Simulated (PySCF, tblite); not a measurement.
# C₄H₇BGeO₂: geometry, infrared bands and NMR shifts

Aim: predict the infrared bands and NMR shifts of C₄H₇BGeO₂ (`O[B](O)[GeH]1[CH]=CC=[CH]1`).

Programs: tblite 0.8.0 and PySCF 2.14.0, with density-fitted response routines of our own. Each step states its level of theory. These are calculated values for one molecule in the gas phase, unless marked as measured. Atoms are numbered from 0 throughout.

### Step 1. The molecule as given

15 atoms, charge 0, multiplicity 1; geometry from: force field or distance geometry start.

Bonds of the start (Å): O0–B1 1.45, B1–O2 1.46, B1–Ge3 1.99, Ge3–C4 1.93, C4–C5 1.31, C5–C6 1.41, C6–C7 1.31, C7–Ge3 1.94, O0–H8 0.99, O2–H9 1.00, Ge3–H10 1.55, C4–H11 1.09, C5–H12 1.12, C6–H13 1.13, C7–H14 1.06.

### Step 2. Optimising the geometry with GFN2-xTB

What the job is given:

```
{"job": {"kind": "relax", "xc": "GFN2-xTB", "basis": "xTB"}, "charge": 0, "multiplicity": 1}
O     -2.003200     1.163500    -1.299200
B     -1.919400     0.001900    -0.440100
O     -3.169400    -0.551500     0.065500
Ge    -0.236200    -0.680000     0.365600
C      1.205600    -0.851200    -0.910600
C      2.132500    -0.004200    -0.543300
C      1.932000     0.780400     0.606100
C      0.820500     0.652600     1.290100
H     -2.853300     1.644100    -1.138800
H     -3.001200    -1.410100     0.558800
H     -0.403300    -1.968100     1.205500
H      1.223800    -1.512600    -1.773300
H      3.070000     0.068800    -1.146000
H      2.698500     1.516400     0.975700
H      0.498700     1.158100     2.162200
```

Run with:

```bash
$ OMP_NUM_THREADS=1 python probes_run.py task.json out
```

One launch serves the whole session: the jobs run in the order shown.

Log:

```text
step      E/eV     max force
  0    -636.65199    3.351
  1    -637.14699    1.899
  2    -637.28381    0.785
  3    -637.32718    0.824
  4    -637.38001    0.718
  5    -637.41368    0.509
  6    -637.44280    0.561
  7    -637.46833    0.508
  8    -637.48562    0.454
  9    -637.49926    0.357
 10    -637.51120    0.411
 11    -637.52135    0.349
 12    -637.52719    0.164
 13    -637.53056    0.202
 14    -637.53319    0.146
 15    -637.53531    0.189
 16    -637.53697    0.118
 17    -637.53877    0.178
 18    -637.54105    0.185
 19    -637.54340    0.147
 20    -637.54507    0.100
 21    -637.54599    0.068
 22    -637.54670    0.080
 23    -637.54742    0.065
 24    -637.54798    0.054
 25    -637.54833    0.039
 26    -637.54862    0.042
 27    -637.54895    0.042
 28    -637.54925    0.039
 29    -637.54945    0.031
 30    -637.54958    0.035
 31    -637.54976    0.039
 32    -637.55003    0.049
 33    -637.55034    0.052
 34    -637.55060    0.037
 35    -637.55079    0.038
 36    -637.55097    0.039
 37    -637.55115    0.036
 38    -637.55127    0.025
 39    -637.55134    0.022
 40    -637.55141    0.025
 41    -637.55152    0.028
 42    -637.55164    0.031
 43    -637.55173    0.024
 44    -637.55180    0.022
 45    -637.55186    0.021
 46    -637.55196    0.031
 47    -637.55209    0.036
 48    -637.55221    0.028
 49    -637.55228    0.021
 50    -637.55234    0.023
 51    -637.55243    0.031
 52    -637.55256    0.038
 53    -637.55273    0.043
 54    -637.55289    0.034
 55    -637.55298    0.021
 56    -637.55304    0.020
 57    -637.55308    0.019
 58    -637.55312    0.015
 59    -637.55315    0.011
 60    -637.55316    0.009
 61    -637.55317    0.010
```

The steps of the relaxation: (not every step is listed)

```csv
step,energy from step 0 (eV),largest force (eV/Å)
0,0.0000,3.3511
1,-0.4950,1.8986
2,-0.6318,0.7848
3,-0.6752,0.8238
4,-0.7280,0.7177
5,-0.7617,0.5087
6,-0.7908,0.5613
7,-0.8163,0.5083
8,-0.8336,0.4536
12,-0.8752,0.1644
16,-0.8850,0.1181
20,-0.8931,0.1001
24,-0.8960,0.0543
28,-0.8973,0.0394
32,-0.8980,0.0492
36,-0.8990,0.0391
40,-0.8994,0.0253
44,-0.8998,0.0218
48,-0.9002,0.0279
52,-0.9006,0.0377
56,-0.9011,0.0204
57,-0.9011,0.0193
58,-0.9011,0.0149
59,-0.9012,0.0107
60,-0.9012,0.0094
61,-0.9012,0.0099
```

Distances of close pairs at the start and the end, largest changes first:

```csv
bond,before (Å),after (Å),change (Å)
O0–B1,1.447,1.337,-0.110
B1–O2,1.458,1.348,-0.109
B1–Ge3,1.987,2.050,+0.063
O2–H9,1.004,0.956,-0.049
C5–C6,1.406,1.454,+0.048
C6–H13,1.125,1.083,-0.043
C5–H12,1.117,1.082,-0.035
O0–H8,0.990,0.960,-0.030
```

The next job starts from the end point, and lists it.

### Step 3. Infrared spectrum with GFN2-xTB

What the job is given:

```
{"job": {"kind": "ir", "xc": "GFN2-xTB", "basis": "xTB"}, "charge": 0, "multiplicity": 1}
O     -2.035100     1.109710    -1.054987
B     -2.089558     0.004562    -0.304070
O     -3.283703    -0.570002    -0.055085
Ge    -0.264833    -0.639979     0.371132
C      1.204401    -0.821602    -0.910591
C      2.196153     0.007893    -0.570633
C      2.024191     0.794057     0.640162
C      0.884930     0.631035     1.320275
H     -2.869202     1.448650    -1.387792
H     -3.294147    -1.357396     0.486520
H     -0.331532    -1.916181     1.201913
H      1.251243    -1.438879    -1.792886
H      3.110671     0.115937    -1.139416
H      2.815928     1.466102     0.945816
H      0.676145     1.174082     2.227732
```

Log:

```text
mode    cm-1     km/mol
  1      17.6      1.67
  2      49.0      0.43
  3      77.8      0.05
  4     196.4      3.91
  5     264.5      3.61
  6     321.5     34.87
  7     368.6      5.33
  8     391.7     16.20
  9     432.4      0.08
 10     502.4     31.07
 11     535.0     12.87
 12     539.4     88.71
 13     608.7     33.66
 14     630.7     64.91
 15     646.7    236.16
 16     680.5      5.27
 17     725.6    179.64
 18     772.9     40.16
 19     779.2      0.41
 20     907.5      0.21
 21     909.1      1.63
 22     930.4    180.95
 23     950.3    137.48
 24     994.0      0.35
 25    1109.7      2.00
 26    1112.7      2.06
 27    1169.4    485.40
 28    1249.4      2.04
 29    1307.6    277.20
 30    1315.1     20.64
 31    1543.3      0.49
 32    1614.5      3.08
 33    1846.2    598.98
 34    3033.8     17.56
 35    3043.7    108.88
 36    3074.7     22.21
 37    3077.3     99.80
 38    3563.6      8.85
 39    3639.9     23.32
```

Which atoms move in the most intense modes:

```csv
cm⁻¹,km/mol,atoms
647,236.2,"H8 76 %, O0 12 %"
726,179.6,"H10 25 %, H11 18 %, H14 18 %, H12 13 %"
930,180.9,"H9 57 %, H8 27 %, O2 13 %"
950,137.5,"H8 34 %, O0 30 %, H9 23 %, O2 12 %"
1169,485.4,"B1 56 %, O2 20 %, H8 15 %"
1308,277.2,"B1 66 %, O0 18 %"
1846,599.0,H10 98 %
3044,108.9,"H12 52 %, H13 34 %"
```

### Step 4. NMR shieldings: PBE0/pcSseg-1

Settings changed since step 3:

```diff
@@ -1,2 +1,2 @@
-{"job": {"kind": "ir", "xc": "GFN2-xTB", "basis": "xTB"}, "charge": 0, "multiplicity": 1}
+{"job": {"kind": "nmr", "xc": "PBE0", "basis": "pcSseg-1"}, "charge": 0, "multiplicity": 1}
 O     -2.035100     1.109710    -1.054987
```

Level: GIAO PBE0/pcSseg-1 NMR shielding, non-relativistic, gas phase.

Log:

```text
coarse grid: 60984 points
cycle   1  E = -2407.9040963237  dE =  6.068e-01  |g| = 1.232e+00  |ddm| = 3.742e+00
cycle   2  E = -2407.7302679761  dE =  1.738e-01  |g| = 1.538e+00  |ddm| = 1.704e+00
cycle   3  E = -2408.0969786839  dE = -3.667e-01  |g| = 1.476e-01  |ddm| = 1.104e+00
cycle   4  E = -2408.1007706387  dE = -3.792e-03  |g| = 5.590e-02  |ddm| = 1.204e-01
cycle   5  E = -2408.1011935183  dE = -4.229e-04  |g| = 1.563e-02  |ddm| = 3.969e-02
cycle   6  E = -2408.1012451304  dE = -5.161e-05  |g| = 5.137e-03  |ddm| = 1.448e-02
cycle   7  E = -2408.1012509016  dE = -5.771e-06  |g| = 1.319e-03  |ddm| = 5.284e-03
final grid: 129104 points
cycle   8  E = -2408.1013226200  dE =  5.751e-07  |g| = 2.089e-03  |ddm| = 3.725e-03
cycle   9  E = -2408.1013204467  dE =  2.173e-06  |g| = 3.629e-03  |ddm| = 5.034e-03
cycle  10  E = -2408.1013236517  dE = -3.205e-06  |g| = 3.211e-04  |ddm| = 3.123e-03
cycle  11  E = -2408.1013236731  dE = -2.134e-08  |g| = 3.805e-05  |ddm| = 2.658e-04
cycle  12  E = -2408.1013236734  dE = -2.992e-10  |g| = 5.975e-06  |ddm| = 3.897e-05
converged SCF energy = -2408.1013236734

GIAO shielding tensors (ppm)
atom      isotropic    diamagn.    paramagn.     s11        s22        s33       span
  0 O      194.236     387.287    -193.051     81.464    236.112    265.132    183.668
  1 B       71.470     194.874    -123.404     57.317     64.480     92.614     35.297
  2 O      174.310     383.823    -209.514     21.703    243.360    257.867    236.164
  3 Ge    1514.238    2756.064   -1241.826   1429.361   1517.437   1595.916    166.555
  4 C       46.587     259.537    -212.950    -61.064     35.773    165.052    226.115
  5 C       34.345     255.148    -220.803    -79.079     43.269    138.843    217.922
  6 C       34.516     255.164    -220.648    -78.917     43.601    138.865    217.781
  7 C       46.338     259.538    -213.200    -61.611     35.789    164.836    226.447
  8 H       27.141      28.389      -1.248     21.394     21.809     38.221     16.827
  9 H       26.546      31.219      -4.674     21.260     23.820     34.558     13.298
 10 H       27.473      29.830      -2.357     21.129     21.749     39.540     18.411
 11 H       25.122      32.036      -6.915     23.717     24.119     27.529      3.812
 12 H       24.510      30.539      -6.028     22.304     23.118     28.109      5.804
 13 H       24.513      30.550      -6.037     22.302     23.117     28.120      5.819
 14 H       25.114      32.070      -6.955     23.691     24.124     27.528      3.838
```

Wall time 99 s (1 thread of Intel Xeon at 2.50GHz, shared host); peak memory 0.99 GiB.

Shifts follow as δ = σ(reference) − σ, with reference shieldings (ppm) from runs at the same level and on the same kind of geometry: ¹H TMS 31.72, ¹³C TMS 186.9, ¹⁷O H2O 336.1, ¹¹B BF3·OEt2 100.1, ⁷³Ge GeMe4 1331. The references are single molecules in the gas phase, so shifts against H2O, NH3, PH3, H3PO4 or CFCl3 are not on the usual liquid scales and can be off by tens of ppm. Atoms listed in one row are averaged.

```csv
atoms,environment,σ (ppm),δ (ppm)
"C5, C6",alkene CH,34.4,152.5
"C4, C7",alkene CH,46.5,140.5
"H12, H13",hydrogen on an alkene CH,24.51,7.21
"H11, H14",hydrogen on an alkene CH,25.12,6.60
"H8, H9",hydrogen on an oxygen bonded to B,26.84,4.87
H10,"hydrogen on a germanium bonded to 2 C, B, in a 5-membered ring",27.47,4.24
"O0, O2","oxygen bonded to B, H",184.3,151.8
B1,"boron bonded to Ge, 2 O",71.5,28.6
Ge3,"germanium bonded to 2 C, B, H, in a 5-membered ring",1514,-183
```

The run also stored atomic charges by several schemes (e):

```csv
atoms,Mulliken,IAO,Hirshfeld,ESP fit
"O0, O2",-0.39,-0.53,-0.25,-0.65
B1,0.44,0.30,0.18,0.53
Ge3,0.45,0.56,0.26,0.28
"C4, C7",-0.42,-0.38,-0.14,-0.35
"C5, C6",-0.07,-0.14,-0.05,-0.07
```

Mayer bond orders: O0–B1 1.27, B1–O2 1.22, B1–Ge3 0.90, Ge3–C4 0.87, C4–C5 1.79, C5–C6 1.09, C6–C7 1.79, C7–Ge3 0.87.

Ring of atoms Ge3, C4, C5, C6, C7: NICS(0) -0.4, NICS(1) -2.7, NICS(1)zz -1.6 ppm (means of both faces).

### Step 5. What came out

| quantity | value |
| --- | --- |
| strongest single infrared mode (GFN2-xTB) | 1846 cm⁻¹, 599 km/mol |
| zero-point energy (GFN2-xTB) | 64.2 kcal/mol |
| ¹³C shifts against TMS (PBE0/pcSseg-1, means over atoms taken as alike) | 152.5, 140.5 ppm |
| ¹H shifts against TMS (PBE0/pcSseg-1, means over atoms taken as alike) | 7.21, 6.60, 4.87, 4.24 ppm |
| ¹⁷O shifts against H2O (PBE0/pcSseg-1, means over atoms taken as alike) | 151.8 ppm |
| ¹¹B shifts against BF3·OEt2 (PBE0/pcSseg-1) | 28.6 ppm |
| ⁷³Ge shifts against GeMe4 (PBE0/pcSseg-1) | -183 ppm |

In words: The optimisation took 61 steps and gained 0.901 eV; among the close pairs (by a distance rule), O0–B1 changed most, from 1.447 to 1.337 Å. All 39 modes are real, so the xTB geometry is a minimum. The strongest single mode, at 1846 cm⁻¹, moves mainly H10. GFN2-xTB is a fitted tight-binding method: band positions and strengths are rough. Its intensities can rank the bands wrongly. Spin-orbit coupling is left out, which matters for shieldings and couplings at and beside the heavy atoms.
